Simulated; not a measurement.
# YAl5N6: from a guess to a relaxed structure, part 2 of 3

The task: take a trial cell of YAl5N6 to zero force and stress.

DFT PBE, scalar-relativistic, plane waves, PAW. Earlier steps stand in the parts before.

### 3 Coarse relaxation

Input file input.yaml:

```yaml
crystal:
  lattice:
    - [5.89098913, 0.0, 0.0]
    - [-2.94549456, 5.10174624, 0.0]
    - [0.0, 0.0, 5.44208114]
  atoms:
    - { symbol: "Y", position: [0.0, 0.0, 0.0] }
    - { symbol: Al, position: [0.66666667, 0.33333333, 0.0] }
    - { symbol: Al, position: [0.33333333, 0.66666667, 0.0] }
    - { symbol: Al, position: [0.0, 0.33333333, 0.5] }
    - { symbol: Al, position: [0.66666667, 0.66666667, 0.5] }
    - { symbol: Al, position: [0.33333333, 0.0, 0.5] }
    - { symbol: "N", position: [0.66666667, 0.33333333, 0.38] }
    - { symbol: "N", position: [0.33333333, 0.66666667, 0.38] }
    - { symbol: "N", position: [0.0, 0.0, 0.38] }
    - { symbol: "N", position: [0.0, 0.33333333, 0.88] }
    - { symbol: "N", position: [0.66666667, 0.66666667, 0.88] }
    - { symbol: "N", position: [0.33333333, 0.0, 0.88] }
basis:
  ecutwfc: 420
kpoints:
  mp_grid: { grid: [3, 3, 4] }
hamiltonian:
  xc: pbe
scf:
  occupations: { method: gaussian, width: 0.1 }
  lower_state_search: "off"
output:
  forces: true
  stress: true
  eigenvalues: true
relax:
  adjacent_minimum: "off"
  f_tol: 0.04
  max_steps: 70
  cell: { stress_tol: 0.4 }
```

Run with:

```
$ dft run input.yaml --threads 1 --pin off --max-ram 2560MiB --backend cpu --events-out ev --progress --plain --runs-dir out
```

The program printed:

```text
Warning: RAYON_NUM_THREADS=1 ignored (pool sized by the plan → 1); use --threads N
Engine: dft, aarch64-unknown-linux-gnu
Pseudopotentials: kind: paw
Pseudopotential: Y, paw, valence charge 11, recommended cutoff 420 eV (normal), Y.paw
Pseudopotential: Al, paw, valence charge 3, recommended cutoff 420 eV (normal), Al.paw
Pseudopotential: N, paw, valence charge 5, recommended cutoff 420 eV (normal), N.paw
Functional definition: PBE
  parameter kappa = 0.804
  parameter beta = 0.06672455060314922
  exchange = pbe_x(kappa = kappa, mu = beta*pi^2/3)
  correlation = pbe_c(beta = beta)
Crystal: 12 atoms, lattice volume = 163.558 Å³
Basis set: ecut = 420 eV, 3199 PW (Γ), exchange–correlation on 80×80×80 points (8 copies of the dense FFT grid, shifted against one another)
Bands: 40, of which v1, the nominal top of the filled ones, is band 28 counted from 1 (27 counted from 0)
Symmetry: 6 space group operations
Space group: P31m (ITA 157), of the structure as read, at distance tolerance 5.5e-5 Å
k-points: 10 of 36 (time reversal used)
Non-local potential: Y, projectors of the file, l = 0: 3, l = 1: 2, l = 2: 2, l = 3: 1
Non-local potential: Al, projectors of the file, l = 0: 2, l = 1: 2, l = 2: 1
Non-local potential: N, projectors of the file, l = 0: 2, l = 1: 2, l = 2: 1
PAW form: soft (Blöchl's): semilocal exchange-correlation on the pseudo side does not see the compensation charge
PAW one-centre angular grid: Y, 590 points (default); XC on 64 Gauss nodes
PAW one-centre angular grid: Al, 110 points (default); XC on 64 Gauss nodes
PAW one-centre angular grid: N, 110 points (default); XC on 64 Gauss nodes
Initial density: superposition of atomic densities (neutral atoms: chi_scale 0, normalization atom), corrected by the library's trained network
Initial wavefunctions: pseudopotential atomic-orbital guess
Functional: x = pbe(κ = 0.804, μ = 0.2195149727645171), c = pbe(β = 0.06672455060314922)
SCF iter   1: F=—  HF=-8852.381839 eV  |F-HF|=—  |Δ(HF+E_count)|=         —  Δρ=2.50e-3  dr2=9.72e-3  ethr=1.77e-3  ⟨swp⟩=6.3  Hψ=1831  notcnv=0  defer=1
preconditioner: auto → Resta (q_TF=auto, 2.282 Å⁻¹)  ε∞=4.0  [insulator: Δε(μ)=2.275 eV  Ē_g=12.280 eV  σ=0.100 eV  W_gap=1.00  n_scr=26 (ndim 8)  ℏωp=21.3 eV  f_vac=0.000  D(μ)=0.00/eV (n_scr^D=0)  ε∞_Penn≈4.0]
SCF iter   2: F=—  HF=-8852.381598 eV  |F-HF|=—  |Δ(HF+E_count)|=   2.41e-4  Δρ=1.24e-3  dr2=1.52e-3  ethr=1.74e-5  ⟨swp⟩=2.3  Hψ=724  notcnv=0  defer=2
SCF iter   3: F=—  HF=-8852.381840 eV  |F-HF|=—  |Δ(HF+E_count)|=   2.43e-4  Δρ=5.53e-4  dr2=4.30e-4  ethr=2.71e-6  ⟨swp⟩=2.8  Hψ=614  notcnv=0  defer=2
SCF iter   4: F=—  HF=-8852.381975 eV  |F-HF|=—  |Δ(HF+E_count)|=   1.35e-4  Δρ=1.66e-4  dr2=4.78e-5  ethr=7.68e-7  ⟨swp⟩=2.3  Hψ=540  notcnv=0  defer=2
SCF iter   5: F=—  HF=-8852.382283 eV  |F-HF|=—  |Δ(HF+E_count)|=   3.07e-4  Δρ=6.27e-5  dr2=6.19e-6  ethr=8.53e-8  ⟨swp⟩=2.0  Hψ=565  notcnv=0  defer=2
SCF iter   6: F=—  HF=-8852.382285 eV  |F-HF|=—  |Δ(HF+E_count)|=   2.64e-6  Δρ=1.36e-5  dr2=3.35e-7  ethr=1.10e-8  ⟨swp⟩=2.0  Hψ=526  notcnv=0  defer=2
SCF iter   7: F=-8852.382285 eV  HF=-8852.382285 eV  |F-HF|=3.12e-8  |Δ(HF+E_count)|=   2.99e-7  Δρ=6.33e-6  dr2=7.41e-8  ethr=1.79e-10  ⟨swp⟩=9.5  Hψ=1756  notcnv=0
SCF 1 converged in 7 iterations: F = -8852.382285 eV  dr2 = 7.41e-8
relax step   1: F+E_penalty+E_count = -8852.38228542 eV  Δ(F+E_penalty+E_count) = +0.000e0 eV  max|allowed force component| = 4.626e0 eV/Å  Δτ_max = 0.0000 Å  P = -14.148 GPa  Ω = 163.558 Å³  (7 SCF iters, dr2 threshold 1.00e-7 eV, accepted)
Crystal: 12 atoms, lattice volume = 152.793 Å³
Basis set: ecut = 420 eV, 2957 PW (Γ), exchange–correlation on 80×80×80 points (8 copies of the dense FFT grid, shifted against one another)
Initial density: handed on by an earlier stage of this run
Initial wavefunctions: those handed on with the density
iter 1 solved again at ethr=2.31e-3 eV; its pass at ethr=3.10e-3 eV (dr2=1.29e0 eV) is discarded
SCF iter   1: F=—  HF=-8855.762566 eV  |F-HF|=—  |Δ(HF+E_count)|=         —  Δρ=2.54e-2  dr2=1.30e0  ethr=2.31e-3  ⟨swp⟩=1.3  Hψ=2336  notcnv=0
preconditioner: auto → Resta (q_TF=auto, 2.308 Å⁻¹)  ε∞=3.9  [insulator: Δε(μ)=2.873 eV  Ē_g=12.867 eV  σ=0.100 eV  W_gap=1.00  n_scr=26 (ndim 8)  ℏωp=22.1 eV  f_vac=0.000  D(μ)=0.00/eV (n_scr^D=0)  ε∞_Penn≈3.9]
SCF iter   2: F=—  HF=-8855.436614 eV  |F-HF|=—  |Δ(HF+E_count)|=   3.26e-1  Δρ=9.12e-3  dr2=1.36e-1  ethr=2.31e-3  ⟨swp⟩=2.7  Hψ=702  notcnv=0
SCF iter   3: F=—  HF=-8855.406259 eV  |F-HF|=—  |Δ(HF+E_count)|=   3.04e-2  Δρ=3.75e-3  dr2=2.35e-2  ethr=2.44e-4  ⟨swp⟩=2.2  Hψ=674  notcnv=0  defer=2
SCF iter   4: F=—  HF=-8855.402619 eV  |F-HF|=—  |Δ(HF+E_count)|=   3.64e-3  Δρ=8.92e-4  dr2=1.15e-3  ethr=4.19e-5  ⟨swp⟩=2.2  Hψ=571  notcnv=0  defer=2
SCF iter   5: F=—  HF=-8855.403106 eV  |F-HF|=—  |Δ(HF+E_count)|=   4.87e-4  Δρ=4.47e-4  dr2=3.29e-4  ethr=2.05e-6  ⟨swp⟩=2.0  Hψ=616  notcnv=0  defer=4
SCF iter   6: F=—  HF=-8855.403120 eV  |F-HF|=—  |Δ(HF+E_count)|=   1.38e-5  Δρ=1.04e-4  dr2=1.70e-5  ethr=5.88e-7  ⟨swp⟩=2.1  Hψ=555  notcnv=0  defer=4
SCF iter   7: F=—  HF=-8855.403130 eV  |F-HF|=—  |Δ(HF+E_count)|=   1.00e-5  Δρ=6.28e-5  dr2=6.61e-6  ethr=3.04e-8  ⟨swp⟩=2.0  Hψ=630  notcnv=0  defer=4
SCF iter   8: F=-8855.403129 eV  HF=-8855.403129 eV  |F-HF|=1.26e-7  |Δ(HF+E_count)|=   9.99e-7  Δρ=1.67e-5  dr2=4.40e-7  ethr=2.14e-9  ⟨swp⟩=8.4  Hψ=1887  notcnv=0
SCF 2 converged in 8 iterations: F = -8855.403129 eV  dr2 = 4.40e-7
relax step   2: F+E_penalty+E_count = -8855.40312892 eV  Δ(F+E_penalty+E_count) = -3.021e0 eV  max|allowed force component| = 1.505e0 eV/Å  Δτ_max = 0.1983 Å  P = -11.261 GPa  Ω = 152.793 Å³  energy of the carried Pulay correction = +2.287e-2 eV  (8 SCF iters, dr2 threshold 1.20e-6 eV, accepted)
Crystal: 12 atoms, lattice volume = 135.672 Å³
Basis set: ecut = 420 eV, 2669 PW (Γ), exchange–correlation on 80×80×80 points (8 copies of the dense FFT grid, shifted against one another)
iter 1 solved again at ethr=2.83e-3 eV; its pass at ethr=3.10e-3 eV (dr2=1.59e0 eV) is discarded
SCF iter   1: F=—  HF=-8856.674932 eV  |F-HF|=—  |Δ(HF+E_count)|=         —  Δρ=3.10e-2  dr2=1.59e0  ethr=2.83e-3  ⟨swp⟩=1.3  Hψ=2101  notcnv=0
preconditioner: auto → Resta (q_TF=auto, 2.354 Å⁻¹)  ε∞=3.9  [insulator: Δε(μ)=3.963 eV  Ē_g=13.689 eV  σ=0.100 eV  W_gap=1.00  n_scr=26 (ndim 8)  ℏωp=23.4 eV  f_vac=0.000  D(μ)=0.00/eV (n_scr^D=0)  ε∞_Penn≈3.9]
SCF iter   2: F=—  HF=-8856.247390 eV  |F-HF|=—  |Δ(HF+E_count)|=   4.28e-1  Δρ=8.61e-3  dr2=7.94e-2  ethr=2.83e-3  ⟨swp⟩=2.6  Hψ=733  notcnv=0
SCF iter   3: F=—  HF=-8856.229572 eV  |F-HF|=—  |Δ(HF+E_count)|=   1.78e-2  Δρ=4.15e-3  dr2=2.02e-2  ethr=1.42e-4  ⟨swp⟩=1.4  Hψ=548  notcnv=0
SCF iter   4: F=—  HF=-8856.227677 eV  |F-HF|=—  |Δ(HF+E_count)|=   1.89e-3  Δρ=8.95e-4  dr2=1.11e-3  ethr=3.61e-5  ⟨swp⟩=2.7  Hψ=584  notcnv=0
SCF iter   5: F=—  HF=-8856.227967 eV  |F-HF|=—  |Δ(HF+E_count)|=   2.90e-4  Δρ=4.06e-4  dr2=2.09e-4  ethr=1.99e-6  ⟨swp⟩=2.0  Hψ=576  notcnv=0
SCF iter   6: F=—  HF=-8856.228034 eV  |F-HF|=—  |Δ(HF+E_count)|=   6.67e-5  Δρ=9.87e-5  dr2=1.55e-5  ethr=3.73e-7  ⟨swp⟩=2.1  Hψ=520  notcnv=0
SCF iter   7: F=—  HF=-8856.228046 eV  |F-HF|=—  |Δ(HF+E_count)|=   1.18e-5  Δρ=5.55e-5  dr2=4.29e-6  ethr=2.77e-8  ⟨swp⟩=2.0  Hψ=560  notcnv=0
SCF iter   8: F=-8856.228046 eV  HF=-8856.228045 eV  |F-HF|=7.09e-8  |Δ(HF+E_count)|=   2.64e-7  Δρ=1.18e-5  dr2=1.70e-7  ethr=2.14e-9  ⟨swp⟩=11.2  Hψ=1963  notcnv=0
SCF 3 converged in 8 iterations: F = -8856.228046 eV  dr2 = 1.70e-7
relax step   3: F+E_penalty+E_count = -8856.22804550 eV  Δ(F+E_penalty+E_count) = -8.249e-1 eV  max|allowed force component| = 8.798e-1 eV/Å  Δτ_max = 0.1347 Å  P = +6.935 GPa  Ω = 135.672 Å³  energy of the carried Pulay correction = +6.264e-2 eV  (8 SCF iters, dr2 threshold 1.20e-6 eV, accepted)
[... 11 lines left out ...]
relax step   4: F+E_penalty+E_count = -8856.34570393 eV  Δ(F+E_penalty+E_count) = -1.177e-1 eV  max|allowed force component| = 4.137e-1 eV/Å  Δτ_max = 0.0285 Å  P = +0.060 GPa  Ω = 140.552 Å³  energy of the carried Pulay correction = +5.085e-2 eV  (6 SCF iters, dr2 threshold 1.20e-6 eV, accepted)
[... 10 lines left out ...]
relax step   5: F+E_penalty+E_count = -8856.36217365 eV  Δ(F+E_penalty+E_count) = -1.647e-2 eV  max|allowed force component| = 1.868e-1 eV/Å  Δτ_max = 0.0351 Å  P = +0.023 GPa  Ω = 140.408 Å³  energy of the carried Pulay correction = +5.119e-2 eV  (6 SCF iters, dr2 threshold 1.20e-6 eV, accepted)
[... 9 lines left out ...]
relax step   6: F+E_penalty+E_count = -8856.36379557 eV  Δ(F+E_penalty+E_count) = -1.622e-3 eV  max|allowed force component| = 4.995e-2 eV/Å  Δτ_max = 0.0182 Å  P = -0.018 GPa  Ω = 140.503 Å³  energy of the carried Pulay correction = +5.096e-2 eV  (5 SCF iters, dr2 threshold 1.20e-6 eV, accepted)
[... 9 lines left out ...]
relax step   7: F+E_penalty+E_count = -8856.36420904 eV  Δ(F+E_penalty+E_count) = -4.135e-4 eV  max|allowed force component| = 4.951e-3 eV/Å  Δτ_max = 0.0055 Å  P = -0.012 GPa  Ω = 140.483 Å³  energy of the carried Pulay correction = +5.101e-2 eV  (5 SCF iters, dr2 threshold 1.56e-7 eV, accepted)
Basis set: ecut = 420 eV, 2765 PW (Γ), exchange–correlation on 80×80×72 points (8 copies of the dense FFT grid, shifted against one another)
Initial wavefunctions: pseudopotential atomic-orbital guess (no wavefunctions were taken with the density)
iter 1 solved again at ethr=1.33e-7 eV; its pass at ethr=3.10e-3 eV (dr2=7.47e-5 eV) is discarded
SCF iter   1: F=—  HF=-8856.338648 eV  |F-HF|=—  |Δ(HF+E_count)|=         —  Δρ=4.83e-4  dr2=4.18e-5  ethr=1.33e-7  ⟨swp⟩=3.0  Hψ=2909  notcnv=0
preconditioner: auto → Resta (q_TF=auto, 2.341 Å⁻¹)  ε∞=4.0  [insulator: Δε(μ)=3.382 eV  Ē_g=13.241 eV  σ=0.100 eV  W_gap=1.00  n_scr=26 (ndim 8)  ℏωp=23.0 eV  f_vac=0.000  D(μ)=0.00/eV (n_scr^D=0)  ε∞_Penn≈4.0]
SCF iter   2: F=—  HF=-8856.338211 eV  |F-HF|=—  |Δ(HF+E_count)|=   4.37e-4  Δρ=2.43e-4  dr2=1.05e-5  ethr=7.46e-8  ⟨swp⟩=2.0  Hψ=636  notcnv=0
SCF iter   3: F=—  HF=-8856.338260 eV  |F-HF|=—  |Δ(HF+E_count)|=   4.90e-5  Δρ=5.95e-5  dr2=9.78e-7  ethr=1.87e-8  ⟨swp⟩=2.4  Hψ=600  notcnv=0
SCF iter   4: F=—  HF=-8856.338261 eV  |F-HF|=—  |Δ(HF+E_count)|=   1.63e-6  Δρ=6.40e-6  dr2=3.65e-8  ethr=1.75e-9  ⟨swp⟩=2.0  Hψ=640  notcnv=0
SCF iter   5: F=-8856.338262 eV  HF=-8856.338262 eV  |F-HF|=4.15e-9  |Δ(HF+E_count)|=   5.66e-9  Δρ=2.48e-6  dr2=2.45e-9  ethr=1.37e-11  ⟨swp⟩=6.1  Hψ=1463  notcnv=0
SCF 8 converged in 5 iterations: F = -8856.338262 eV  dr2 = 2.45e-9
relax step   8: F+E_penalty+E_count = -8856.33826151 eV  Δ(F+E_penalty+E_count) = +2.595e-2 eV  max|allowed force component| = 4.819e-3 eV/Å  Δτ_max = 0.0000 Å  P = -0.341 GPa  Ω = 140.483 Å³  stress off target by 3.44e-1 GPa  SCF on the basis re-selected at this cell (its energy is not comparable with the rows above)  (5 SCF iters)
basis re-selected at this cell: Δ(F+E_penalty+E_count) = +2.595e-2 eV, ΔP = -0.329 GPa vs the last step (what re-selecting the basis moved, of the pressure what is left beyond the Pulay correction that the steps carried, after the strain that the cell walked since its last selection, with what the two solves' SCF thresholds leave and, on support functions, any second-order correction that the steps lacked; it is no measure of the basis error at this ecutwfc). The dense FFT grid was sized anew with the basis: this SCF ran on 40×40×36 points, the steps before it on 40×40×40, so part of this shift can come from that change (see relax.cell in the input reference). This SCF's stress stands 3.44e-1 GPa from its target on what of the cell is left free (relax.cell.stress_tol is 4.00e-1 GPa) and its largest allowed force component is 4.82e-3 eV/Å (relax.f_tol is 4.00e-2 eV/Å): within both
SCF converged after 5 iterations
Free energy (F): -8856.338262 eV
Harris-Foulkes:  -8856.338262 eV  (|F-HF|=4.15e-9)
Internal energy: -8856.338262 eV  (E = F + TS)
E sigma→0 (E₀):  -8856.338262 eV
Fermi energy:    9.247083 eV
--- Per-component energies (eV) ---
  E_band       = -17.156484
  E_kinetic    = 1229.503218
  E_local      = -1967.531202  (includes V_loc(G=0)·N_el)
  E_nonlocal   = 371.068952
  E_hartree    = 676.512932
  E_xc         = -743.065572
  E_vxc        = -815.920414  (∫ρ·V_xc dr)
  E_paw        = -5927.091618  (= ΣΔE_a)
  E_vpaw       = -187.302933  (= ΣTr[D̂ρ^β])
  E_aug_tail   = 0.000579  (compensation charges beyond the density's cutoff)
  E_ewald      = -2495.735550
  E_smearing   = -0.000000  (= −TS)
  E_closure    = 0.000000  (closes the sum)
  Σ components = -8856.338262   (vs F -8856.338262, Δ=0.00e0)
--- Forces (eV/Å), atoms counted from 1 ---
  atom   1  Y      0.00000000    -0.00000000    -0.00267049
  atom   2  Al     0.00000000    -0.00000000     0.00376902
  atom   3  Al    -0.00000000     0.00000000     0.00376902
  atom   4  Al     0.00240953    -0.00417344    -0.00224671
  atom   5  Al     0.00240953     0.00417344    -0.00224671
  atom   6  Al    -0.00481907     0.00000000    -0.00224671
  atom   7  N      0.00000000    -0.00000000    -0.00038865
  atom   8  N     -0.00000000     0.00000000    -0.00038865
  atom   9  N     -0.00000000     0.00000000     0.00197770
  atom  10  N      0.00136771    -0.00236894     0.00023173
  atom  11  N      0.00136771     0.00236894     0.00023173
  atom  12  N     -0.00273542     0.00000000     0.00023173
  max |Σ_I F_I| component: 2.30e-5 eV/Å
--- Stress (GPa, compression-positive) ---
       -0.343504       0.000000       0.000000
        0.000000      -0.343504       0.000000
        0.000000       0.000000      -0.335302
  P = ⅓ Tr σ = -0.3408 GPa (-3.408 kbar)
--- Band table (eV; the first three rows and the last of 10) ---
  k-point 0: bands = ["-32.5766", "-12.8770", "-12.8770", "-12.7777", "-7.0061", "-5.1556", "-5.1456", "-4.8319", "-4.6514", "-4.6514", "2.2639", "3.1309", "3.4029", "3.4029", "3.7391", "3.7391", "5.0764", "5.0764", "5.0899", "5.6596", "5.6596", "6.3594", "6.6668", "6.6668", "7.0933", "7.0949", "7.0949", "7.4800", "10.9356", "11.3123", "11.3123", "13.1764", "13.1764", "14.0860", "14.6487", "15.0672", "15.0672", "16.7044", "16.7044", "17.1347"]
  k-point 1: bands = ["-32.5764", "-12.8757", "-12.8757", "-12.8123", "-6.7768", "-5.4755", "-5.1243", "-4.7008", "-4.6349", "-4.6349", "2.6300", "2.8689", "3.0204", "3.0204", "3.6581", "3.6581", "5.2056", "5.2056", "5.6567", "5.8522", "6.0213", "6.0213", "6.3902", "6.7295", "6.7295", "7.0751", "7.0751", "7.2372", "11.7677", "11.8749", "11.8749", "13.1357", "13.1357", "14.1685", "14.9643", "14.9643", "15.5832", "15.5841", "16.3031", "16.3031"]
  k-point 2: bands = ["-32.5762", "-12.8743", "-12.8743", "-12.8461", "-6.2540", "-6.0970", "-5.1027", "-4.6181", "-4.6181", "-4.5446", "2.2863", "2.6871", "2.6871", "3.7553", "3.7553", "4.0769", "4.5043", "4.9459", "4.9459", "5.5227", "6.4995", "6.6161", "6.6161", "6.7242", "6.7242", "7.1040", "7.1040", "7.2444", "12.5464", "12.5464", "12.5859", "12.9998", "12.9998", "13.8733", "14.6051", "14.9984", "14.9984", "15.6566", "15.6566", "16.5658"]
  k-point 9: bands = ["-32.5762", "-12.8963", "-12.8963", "-12.8092", "-5.8914", "-5.8914", "-5.2573", "-4.9024", "-4.9024", "-4.6342", "2.7283", "2.7283", "3.1072", "3.5581", "3.5581", "4.5133", "4.5133", "4.6809", "5.6741", "5.9978", "6.0105", "6.0105", "6.5654", "6.5697", "6.5697", "6.7496", "7.3149", "7.3149", "11.9453", "11.9453", "12.6215", "12.9523", "12.9523", "14.3379", "14.3888", "14.3888", "15.3154", "15.5999", "15.5999", "17.0218"]
--- Relaxed structure (7 steps of the walk, 7 accepted, 1 SCFs on fresh bases) ---
  F+E_penalty+E_count = -8856.33826151 eV   max|allowed force component| = 4.819e-3 eV/Å   (the final SCF, on the basis selected at the relaxed cell)
  cell:  # Å, volume = 140.4825 Å³
    - [5.6383965176500785, -2.7629737619912254e-9, 3.97551617207326e-17]
    - [-2.8191982564322338, 4.882994622276169, -3.9755161720732586e-17]
    - [3.672571973610086e-17, -2.120360419981609e-17, 5.102470305136778]
  atoms:
    - { symbol: Y, position: [3.22606388727295e-19, -7.500376560322702e-19, -0.024939013265992478] }
    - { symbol: Al, position: [0.6666666666666667, 0.33333333333333337, -0.0034768007014762026] }
    - { symbol: Al, position: [0.3333333333333333, 0.6666666666666666, -0.003476800701476203] }
    - { symbol: Al, position: [2.557543601617408e-17, 0.34972352641490473, 0.5020660565841569] }
    - { symbol: Al, position: [0.6502764735850953, 0.6502764735850953, 0.5020660565841569] }
    - { symbol: Al, position: [0.34972352641490473, -4.1570484698139645e-19, 0.5020660565841569] }
    - { symbol: N, position: [0.6666666666666667, 0.33333333333333337, 0.3737519008379751] }
    - { symbol: N, position: [0.3333333333333333, 0.6666666666666666, 0.3737519008379751] }
    - { symbol: N, position: [-3.1282030899641945e-18, 2.7007718226592183e-18, 0.4424759637199489] }
    - { symbol: N, position: [2.3969471457345884e-17, 0.38528160520658433, 0.8719048931735252] }
    - { symbol: N, position: [0.6147183947934157, 0.6147183947934157, 0.8719048931735252] }
    - { symbol: N, position: [0.38528160520658433, -2.3234125032557533e-18, 0.8719048931735252] }
```

Run time: 60 s. Hardware: 1 thread of Arm Neoverse V1, shared host; peak memory 0.38 GiB.

Relaxation path:

| step | energy from step 1 (eV/cell) | largest force component (eV/Å) | pressure (GPa) | volume (Å³) |
| --- | --- | --- | --- | --- |
| 1 | 0.0000 | 4.6261 | -14.15 | 163.56 |
| 2 | -3.0208 | 1.5054 | -11.26 | 152.79 |
| 3 | -3.8458 | 0.8798 | 6.93 | 135.67 |
| 4 | -3.9634 | 0.4137 | 0.06 | 140.55 |
| 5 | -3.9799 | 0.1868 | 0.02 | 140.41 |
| 6 | -3.9815 | 0.0499 | -0.02 | 140.50 |
| 7 | -3.9819 | 0.0050 | -0.01 | 140.48 |
| 8 | -3.9560 | 0.0048 | -0.34 | 140.48 |

Step 1 is the start. Step 8 repeats the geometry before it on a plane-wave basis chosen anew for that cell, so its energy need not be comparable with the rows above.

|  | before | after | change |
| --- | --- | --- | --- |
| a (Å) | 5.891 | 5.638 | -4.3 % |
| b (Å) | 5.891 | 5.638 | -4.3 % |
| c (Å) | 5.442 | 5.102 | -6.2 % |
| volume (Å³/atom) | 13.63 | 11.71 | -14.1 % |
| shortest distance (Å) | 2.068 | 1.863 | -9.9 % |
| space group (0.01 Å) | P31m | P31m | same |

The run keeps the 6 symmetry operations of the start, so it could not have lowered the symmetry.

### 4 Another rough relaxation

The end of the coarse run is made exact in the group found at a tolerance of 0.06 Å and reduced to its primitive cell.

Input file input.yaml:

```yaml
crystal:
  lattice:
    - [5.6383965177, 0.0, 0.0]
    - [-2.8191982588, 4.8829946209, 0.0]
    - [0.0, 0.0, 5.1024703051]
  atoms:
    - { symbol: "Y", position: [0.0, 0.0, 0.9750609867] }
    - { symbol: Al, position: [0.6666666667, 0.3333333333, 0.9965231993] }
    - { symbol: Al, position: [0.3333333333, 0.6666666667, 0.9965231993] }
    - { symbol: Al, position: [0.0, 0.3497235264, 0.5020660566] }
    - { symbol: Al, position: [0.6502764736, 0.6502764736, 0.5020660566] }
    - { symbol: Al, position: [0.3497235264, 0.0, 0.5020660566] }
    - { symbol: "N", position: [0.6666666667, 0.3333333333, 0.3737519008] }
    - { symbol: "N", position: [0.3333333333, 0.6666666667, 0.3737519008] }
    - { symbol: "N", position: [0.0, 0.0, 0.4424759637] }
    - { symbol: "N", position: [0.0, 0.3852816052, 0.8719048932] }
    - { symbol: "N", position: [0.6147183948, 0.6147183948, 0.8719048932] }
    - { symbol: "N", position: [0.3852816052, 0.0, 0.8719048932] }
basis:
  ecutwfc: 420
kpoints:
  mp_grid: { grid: [6, 6, 4] }
hamiltonian:
  xc: pbe
scf:
  occupations: { method: gaussian, width: 0.1 }
  lower_state_search: "off"
output:
  forces: true
  stress: true
  eigenvalues: true
relax:
  adjacent_minimum: "off"
  f_tol: 0.04
  max_steps: 70
  cell: { stress_tol: 0.4 }
```

Run with:

```
$ dft run input.yaml --threads 1 --pin off --max-ram 2560MiB --backend cpu --events-out ev --progress --plain --runs-dir out
```

The program printed, shortened:

```text
[...]
relax step   2: F+E_penalty+E_count = -8856.33930857 eV  Δ(F+E_penalty+E_count) = -1.104e-8 eV  max|allowed force component| = 4.096e-3 eV/Å  Δτ_max = 0.0000 Å  P = -0.331 GPa  Ω = 140.483 Å³  stress off target by 3.33e-1 GPa  SCF on the basis re-selected at this cell (its energy is not [...]
SCF converged after 4 iterations
Free energy (F): -8856.339309 eV
[...]
E sigma→0 (E₀):  -8856.339309 eV
[...]
    - { symbol: N, position: [0.6666666666666667, 0.3333333333333333, 0.3737519007999999] }
    - { symbol: N, position: [0.33333333333333326, 0.6666666666666666, 0.3737519007999999] }
    - { symbol: N, position: [0.0, 0.0, 0.4424759636999999] }
    - { symbol: N, position: [0.0, 0.3852816051999999, 0.8719048932] }
    - { symbol: N, position: [0.6147183947999999, 0.6147183947999999, 0.8719048932] }
    - { symbol: N, position: [0.38528160519999993, 4.0389678347315804e-28, 0.8719048932] }
```

Wall time 29 s (1 thread of Arm Neoverse V1, shared host); peak memory 0.41 GiB.

[end of part 2 of 3]
